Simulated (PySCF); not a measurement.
# KNa (Sodium Potassium): PBE0/def2-TZVPPD

Aim: the energy change on altering one bond length of KNa (Sodium Potassium) at PBE0/def2-TZVPPD, from 2 runs. Input form: a Python script.

Program for the calculation: PySCF 2.14.0.

3 further runs of the same task are left out: 3 set aside as unsound or not needed. Runs told in other sessions of the task aren't counted.

## 1. The system as given

The species is KNa (2 atoms), meant as a singlet with charge 0. As SMILES, `[Na][K]`. The shape comes from GFN2-xTB, which is rough for such elements, and wasn't checked as a minimum.

Bond lengths: Na1–K2 3.048 Å.

## 2. A single-point energy at PBE0/def2-TZVPPD

run.py reads:

```python
from pyscf import gto, dft

system = gto.M(
    atom='''
Na       0.000000       0.000000       0.000000
K        0.000000       0.000000       3.047590
''',
    max_memory=1860,
    verbose=3,
    basis='def2-tzvppd',
)

mf = dft.RKS(system)
mf.xc = 'pbe0'
mf.grids.level = 5
mf.conv_tol = 1e-10
mf.kernel()
if not mf.converged:
    mf = mf.newton().run(mf.mo_coeff, mf.mo_occ)

energy = mf.e_tot
print('Final energy', energy)
```

Run with:

```bash
$ OMP_NUM_THREADS=1 python run.py
```

Log:

```text
converged SCF energy = -761.931764065654
Final energy -761.9317640656537
```

It took 4.2 s on 1 thread of Arm Neoverse V1, shared host; peak memory 0.33 GiB.

## 3. The distorted shape at the same level

input.py reads:

```python
from pyscf import gto, dft

mol = gto.M(
    atom='''
Na     0.000000     0.000000    -3.657110
K      0.000000     0.000000     3.047590
''',
    verbose=3,
    max_memory=1860,
    basis='def2-tzvppd',
    charge=0,
)

mf = dft.RKS(mol, xc='pbe0')
mf.conv_tol = 1e-10
mf.grids.level = 5
mf.kernel()
if not mf.converged:
    mf = mf.newton().run(mf.mo_coeff, mf.mo_occ)

e_tot = mf.e_tot
print('E = %.10f Eh' % e_tot)
```

Run with:

```bash
$ OMP_NUM_THREADS=1 python input.py
```

Log:

```text
converged SCF energy = -761.90327339279
E = -761.9032733928 Eh
```

Run time: 6 s. Hardware: 1 thread of Arm Neoverse V1, shared host; peak memory 0.33 GiB.

## 4. What came out

Level: PBE0/def2-TZVPPD.

```
                                                          quantity          value
                                         first shape: total energy  -761.93176 Eh
                                        first shape: dipole moment         2.75 D
                                          first shape: HOMO energy       -3.34 eV
                                          first shape: LUMO energy       -1.17 eV
                                        first shape: HOMO–LUMO gap        2.17 eV
                                     distorted shape: total energy  -761.90327 Eh
                                    distorted shape: dipole moment         4.07 D
                                      distorted shape: HOMO energy       -2.83 eV
                                      distorted shape: LUMO energy       -2.05 eV
                                    distorted shape: HOMO–LUMO gap        0.78 eV
energy change with the Na1–K2 bond stretched from 3.048 to 6.705 Å       0.775 eV
```

One bond (distorted shape) is far stretched, which a spin-restricted single reference describes badly; a broken-symmetry solution may lie lower. With the Na1–K2 bond stretched from 3.048 to 6.705 Å the energy rises by 0.78 eV (17.9 kcal/mol). The first shape isn't relaxed at this level, so the change isn't measured from a minimum. A restricted reference can't describe the breaking bond well at this length.
